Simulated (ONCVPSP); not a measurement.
# Pseudopotential generation for oxygen: ONCV, PBE

Task: generate the file, and judge it by its errors in other configurations, its logarithmic derivatives, its ghosts and its cutoff.

Program: ONCVPSP 4.0.1.1 (patched build). Reference atom: PBE, scalar-relativistic, spherical and spin-unpolarised. All values are calculated.

## (1) The atom and the settings

Typed settings, in words:

| Property | Result |
| --- | --- |
| element | oxygen (O, Z = 8) |
| type | optimised norm-conserving Vanderbilt (ONCV) |
| frozen core | [He] |
| valence charge | 6 |
| reference configuration | 2s2 2p4 |
| partial waves | 2s: rc 0.95 bohr, ncon 3, nbas 8, qcut 5.7 1/bohr, 3 projectors, debl 1.2 Ha; 2p: rc 1.70 bohr, ncon 4, nbas 9, qcut 9.9 1/bohr, 2 projectors, debl 3 Ha; d scattering state at 0.07 Ha: rc 1.55 bohr, ncon 4, nbas 8, qcut 5.9 1/bohr, 2 projectors, debl 2.9 Ha |
| local potential | polynomial inside 0.75 bohr (lpopt 5, dvloc0 2 Ha) |
| core correction | not asked for |

## (2) The generation run

File O.dat:

```
# ATOM AND REFERENCE CONFIGURATION
# atsym  z   nc   nv     iexc    psfile
  O 8.00    1    2        4      upf
#
#   n    l    f
    1    0    2.00
    2    0    2.00
    2    1    4.00
#
# PSEUDOPOTENTIAL AND OPTIMIZATION
# lmax
    2
#
#   l,   rc,      ep,       ncon, nbas, qcut
    0    0.95    0.00    3    8    5.70
    1    1.70    0.00    4    9    9.90
    2    1.55    0.07    4    8    5.90
#
# LOCAL POTENTIAL
# lloc, lpopt,  rc(5),   dvloc0
    4    5    0.75    2.00
#
# VANDERBILT-KLEINMAN-BYLANDER PROJECTORs
# l, nproj, debl
    0    3    1.20
    1    2    3.00
    2    2    2.90
#
# MODEL CORE CHARGE
# icmod, fcfact, rcfact
    0    0.00    0.00
#
# LOG DERIVATIVE ANALYSIS
# epsh1, epsh2, depsh
   -2.00    5.00    0.02
#
# OUTPUT GRID
# rlmax, drl
    6.00    0.01
#
# TEST CONFIGURATIONS
# ncnf
    4
# nvcnf
#   n    l    f
    2
    2    0    2.00
    2    1    3.00
#
    2
    2    0    2.00
    2    1    2.00
#
    2
    2    0    2.00
    2    1    1.00
#
    2
    2    0    1.00
    2    1    4.00
#
```

Run with:

```sh
$ oncvpsp.x < O.dat > O.out
```

Output in O.out (without the consistency checks and plot data):

```text
ONCVPSP  (Optimized Norm-Conservinng Vanderbilt PSeudopotential)
scalar-relativistic version 4.0.1.1, modified

#   n    l    f        energy (Ha)
    1    0    2.00    -1.8914769E+01
    2    0    2.00    -8.8057190E-01
    2    1    4.00    -3.3186936E-01

Reference configufation results
  iterations    20
  all-electron total energy (Ha)   -7.50018258D+01

Begin loop to  construct optimized pseudo wave functions
and semi-local pseudopoentials for all angular momenta

   Wellstate for l =  0  n =  3
     eigenvalue =   0.3194
     asymptotic potential =   0.8194
     half-point radius =  4.2578

   Wellstate for l =  0  n =  4
     eigenvalue =   1.5194
     asymptotic potential =   2.0194
     half-point radius =  3.8091

Calculating optimized projector #   1

 for l=   0

    Fraction of norm inside rc  0.411930
    Optimizing pswf for qcut=   5.69 a_B^-1,  ecut=  16.17 Ha
    Residual kinetic energy error=  7.71D-03 Ha

    Energy error per electron        Cutoff
         Ha          eV             Ha
         0.01000     0.27211       14.55
         0.00100     0.02721      133.34
         0.00010     0.00272      279.64

Calculating optimized projector #   2

 for l=   0

    Fraction of norm inside rc  0.060459
    Optimizing pswf for qcut=   5.69 a_B^-1,  ecut=  16.17 Ha
    Residual kinetic energy error=  1.80D-03 Ha

    Energy error per electron        Cutoff
         Ha          eV             Ha
         0.01000     0.27211        4.31
         0.00100     0.02721       19.22
         0.00010     0.00272      134.40
         0.00001     0.00027      363.88

Calculating optimized projector #   3

 for l=   0

    Fraction of norm inside rc  0.055881
    Optimizing pswf for qcut=   5.69 a_B^-1,  ecut=  16.17 Ha
    Residual kinetic energy error=  2.95D-03 Ha

    Energy error per electron        Cutoff
         Ha          eV             Ha
         0.01000     0.27211        5.68
         0.00100     0.02721       21.45
         0.00010     0.00272       97.33
         0.00001     0.00027      399.19

   Wellstate for l =  1  n =  4
     eigenvalue =   2.6681
     asymptotic potential =   3.1681
     half-point radius =  3.0063

Calculating optimized projector #   1

 for l=   1

    Fraction of norm inside rc  0.782294
    Optimizing pswf for qcut=   9.91 a_B^-1,  ecut=  49.09 Ha
    Residual kinetic energy error=  4.78D-09 Ha

    Energy error per electron        Cutoff
         Ha          eV             Ha
         0.01000     0.27211       21.46
         0.00100     0.02721       28.14
         0.00010     0.00272       33.77
         0.00001     0.00027       38.28

Calculating optimized projector #   2

 for l=   1

    Fraction of norm inside rc  0.210645
    Optimizing pswf for qcut=   9.91 a_B^-1,  ecut=  49.09 Ha
    Residual kinetic energy error=  1.67D-07 Ha

    Energy error per electron        Cutoff
         Ha          eV             Ha
         0.01000     0.27211       24.73
         0.00100     0.02721       32.21
         0.00010     0.00272       37.91
         0.00001     0.00027       42.47

   Wellstate for l =  2  n =  3
     eigenvalue =   0.0700
     asymptotic potential =   0.5700
     half-point radius = 28.5533

   Wellstate for l =  2  n =  4
     eigenvalue =   2.9700
     asymptotic potential =   3.4700
     half-point radius =  2.7081

Calculating optimized projector #   1

 for l=   2

    Fraction of norm inside rc  0.000081
    Optimizing pswf for qcut=   5.91 a_B^-1,  ecut=  17.47 Ha
    Residual kinetic energy error=  3.64D-08 Ha

    Energy error per electron        Cutoff
         Ha          eV             Ha
         0.01000     0.27211        0.06
         0.00100     0.02721        0.29
         0.00010     0.00272        0.91
         0.00001     0.00027        3.88

Calculating optimized projector #   2

 for l=   2

    Fraction of norm inside rc  0.287972
    Optimizing pswf for qcut=   5.91 a_B^-1,  ecut=  17.47 Ha
    Residual kinetic energy error=  3.65D-03 Ha

    Energy error per electron        Cutoff
         Ha          eV             Ha
         0.01000     0.27211       14.46
         0.00100     0.02721       20.62
         0.00010     0.00272       44.75
         0.00001     0.00027      108.73

Construct Vanderbilt / Kleinmman-Bylander projectors

B matrix Hermiticity error, ll=   0
   1   2    5.2777E-05
   1   3   -1.1799E-04
   2   3    2.6182E-05

  Orthonormal projector coefficients -2.4791E+02  1.9135E+01  5.0027E+00

B matrix Hermiticity error, ll=   1
   1   2   -1.0497E-04

  Orthonormal projector coefficients -2.6236E+00 -8.4037E-01

B matrix Hermiticity error, ll=   2
   1   2    1.6978E-06

  Orthonormal projector coefficients -3.4986E+00 -2.6671E+00

Pseudoatom total energy  -15.652179

Diagnostic tests using Vanderbilt-Kleinman-Bylander pseudopotentials
  1 or more projectors used as specified by nproj input data

   l    rcore       rmatch      e in        delta e   norm test  slope test

   0   0.9502639   0.9791160  -0.8805719   0.0002792   1.0001055   1.0014103
   0   0.9502639   0.9791160   0.3194281   0.0006646   1.0001678   1.0001678
   0   0.9502639   0.9791160   1.5194281   0.0006124   1.0002491   1.0002491

   1   1.7078368   1.7596904  -0.3318694  -0.0000014   1.0000256   1.0000324
   1   1.7078368   1.7596904   2.6681306   0.0000327   1.0000583   1.0000583

   2   1.5519534   1.5990740   0.0700000   0.0000054   1.0000287   1.0000287
   2   1.5519534   1.5990740   2.9700000   0.0000122   1.0001620   1.0001620

 Testing for bound ghosts
   n   l    E NL Schr. Eq   E Basis Diag.   E Cutoff

       0                      -11.049796    384.55  WARNING - GHOST(-)
   1   0       -0.880293       -0.852582    384.55

   2   1       -0.331871       -0.330504    135.41

 Testing for highly-localized positive-energy ghosts
       l    <radius>/rc     E Basis Diag.   E Cutoff

Test configuration 0

   n   l     f        eae           eps        diff
   1   0  2.0000  -18.91476935
   2   0  2.0000   -0.88057190   -0.88029272    2.79D-04
   2   1  4.0000   -0.33186936   -0.33187080   -1.44D-06

    Total energies and differences
      AE_ref= -7.50018258D+01  AE_tst= -7.50018258D+01  dif=  0.00D+00
      PS_ref= -1.56521789D+01  PS_tst= -1.56521789D+01  dif=  3.20D-14
      PSP excitation error= -3.20D-14

Test configuration 1

   n   l     f        eae           eps        diff
   1   0  2.0000  -19.60819054
   2   0  2.0000   -1.45761465   -1.45769748   -8.28D-05
   2   1  3.0000   -0.89851879   -0.89483898    3.68D-03

    Total energies and differences
      AE_ref= -7.50018258D+01  AE_tst= -7.43980121D+01  dif=  6.04D-01
      PS_ref= -1.56521789D+01  PS_tst= -1.50496593D+01  dif=  6.03D-01
      PSP excitation error=  1.29D-03

Test configuration 2

   n   l     f        eae           eps        diff
   1   0  2.0000  -20.49678569
   2   0  2.0000   -2.14418580   -2.14116363    3.02D-03
   2   1  2.0000   -1.58911092   -1.57250461    1.66D-02

    Total energies and differences
      AE_ref= -7.50018258D+01  AE_tst= -7.31637494D+01  dif=  1.84D+00
      PS_ref= -1.56521789D+01  PS_tst= -1.38244555D+01  dif=  1.83D+00
      PSP excitation error=  1.04D-02

Test configuration 3

   n   l     f        eae           eps        diff
   1   0  2.0000  -21.56493167
   2   0  2.0000   -2.92121457   -2.90749904    1.37D-02
   2   1  1.0000   -2.38713604   -2.34135190    4.58D-02

    Total energies and differences
      AE_ref= -7.50018258D+01  AE_tst= -7.11841145D+01  dif=  3.82D+00
      PS_ref= -1.56521789D+01  PS_tst= -1.18742688D+01  dif=  3.78D+00
      PSP excitation error=  3.98D-02

Test configuration 4

   n   l     f        eae           eps        diff
   1   0  2.0000  -19.61220693
   2   0  1.0000   -1.46270236   -1.46507747   -2.38D-03
   2   1  4.0000   -0.90252812   -0.90455684   -2.03D-03

    Total energies and differences
      AE_ref= -7.50018258D+01  AE_tst= -7.38383737D+01  dif=  1.16D+00
      PS_ref= -1.56521789D+01  PS_tst= -1.44879561D+01  dif=  1.16D+00
      PSP excitation error= -7.71D-04
```

Run time: 5.1 s. Hardware: 1 thread of Neoverse-N1, shared host.

Partial waves on a coarse radial grid (AE all-electron, PS pseudo):

```csv
r (bohr),2p AE,2p PS
0.085,0.0790,0.0305
0.170,0.2326,0.1166
0.255,0.3934,0.2448
0.340,0.5346,0.3956
0.425,0.6475,0.5481
0.510,0.7322,0.6837
0.595,0.7908,0.7895
0.680,0.8266,0.8597
0.765,0.8434,0.8946
0.850,0.8452,0.9001
0.935,0.8357,0.8838
1.020,0.8176,0.8540
1.105,0.7934,0.8174
1.190,0.7650,0.7788
1.275,0.7338,0.7406
1.360,0.7010,0.7038
1.445,0.6674,0.6683
1.530,0.6337,0.6338
1.615,0.6003,0.6003
1.700,0.5676,0.5676
1.785,0.5359,0.5358
1.870,0.5052,0.5052
1.955,0.4758,0.4758
2.040,0.4477,0.4477
2.125,0.4209,0.4209
2.210,0.3955,0.3955
```

## (3) The configuration tests of the same run

Excitation and ionisation energies from 2s2 2p4, with the error of the potential.

```tsv
valence configuration	charge	ΔE all-electron (eV)	error AE − PS (meV)
2s2 2p3	+1	16.430	+35
2s2 2p2	+2	50.018	+283
2s2 2p1	+3	103.885	+1083
2s1 2p4	+1	31.659	-21
```

## (4) Scattering by logarithmic derivatives

Taken from the files of the generation run. The phase is arctan(r·R′/R) of the radial function R, unwrapped, with energies in Ha. A pole is an energy at which the radial function vanishes at the test radius. The pseudo phase is shifted by a multiple of π to meet the all-electron one at the reference energy. Levels narrower than the energy grid can be missing from the poles. The last column is the largest difference on the grid between −0.5 and +0.5 Ha.

```tsv
channel	radius (bohr)	reference (Ha)	poles AE	poles PS	window around the reference with phases within 0.05 rad (Ha)	largest difference near zero (rad)
s	0.96	-0.88	4.29	4.29	the whole range	0.000
p	1.73	-0.33	0.15	0.15	the whole range	0.000
d	1.57	0.07	4.38	4.38	the whole range	0.000
```

Phases (rad) along the scan:

```csv
E (Ha),s AE,s PS,d AE,d PS
-1.98,-0.376,-0.376,1.211,1.211
-1.62,-0.575,-0.574,1.179,1.179
-1.26,-0.746,-0.745,1.139,1.139
-0.90,-0.887,-0.887,1.087,1.087
-0.54,-1.003,-1.003,1.016,1.016
-0.18,-1.097,-1.097,0.916,0.916
0.18,-1.174,-1.174,0.767,0.767
0.54,-1.238,-1.238,0.531,0.531
0.90,-1.292,-1.292,0.164,0.164
1.26,-1.338,-1.338,-0.307,-0.308
1.62,-1.378,-1.378,-0.723,-0.724
1.98,-1.413,-1.413,-1.003,-1.003
2.34,-1.444,-1.443,-1.180,-1.180
2.70,-1.471,-1.471,-1.298,-1.298
3.06,-1.497,-1.497,-1.382,-1.382
3.42,-1.520,-1.520,-1.446,-1.446
3.78,-1.542,-1.542,-1.498,-1.498
4.14,-1.562,-1.562,-1.543,-1.543
4.50,-1.582,-1.582,-1.584,-1.584
4.86,-1.601,-1.601,-1.624,-1.625
```

## (5) Plane-wave cutoff and ghosts

From the same output: the cutoffs (Ha) at which the residual kinetic energy of the hardest occupied pseudo-wave falls to 1 and 0.1 mHa per electron are 133 Ha and 280 Ha.

The program's own ghost test: GHOST(-) flagged for s at -300.7 eV; no localised positive-energy state flagged.

Cutoff (Ha) at which the first wave of each channel reaches a given error (Ha per electron):

```csv
error,s,p,d
1.0e-02,14.6,21.5,0.1
3.2e-03,36.8,25.1,0.2
1.0e-03,133.3,28.1,0.3
3.2e-04,207.8,31.1,0.5
1.0e-04,279.6,33.8,0.9
```

## (6) Outcome

```
                                                quantity                   value
  cutoffs for 1 and 0.1 mHa per electron, occupied waves       133 Ha and 280 Ha
                                            bound ghosts         s at -300.68 eV
                                          GHOST(+) flags      none at low energy
                            largest test error (AE − PS)  +1083 meV, for 2s2 2p1
largest phase difference near zero energy, channels read               0.000 rad
```

It has a bound ghost (s), a state that the atom doesn't have, and that rules the file out. The worst unpolarised test, 2s2 2p1, is off by 1083 meV on 103.9 eV; by total energies transferability rates as poor. That test lies far up in energy; among those under 40 eV, nearer to bonding, the largest error is 35 meV. The potential is very hard: the looser tolerance needs 133 Ha. At the looser tolerance the 2s wave is the slowest; 2p needs 28 Ha. Near zero energy the phases of the channels with partial waves agree within 0.001 rad. These are tests on the free atom; a crystal test is still owed.
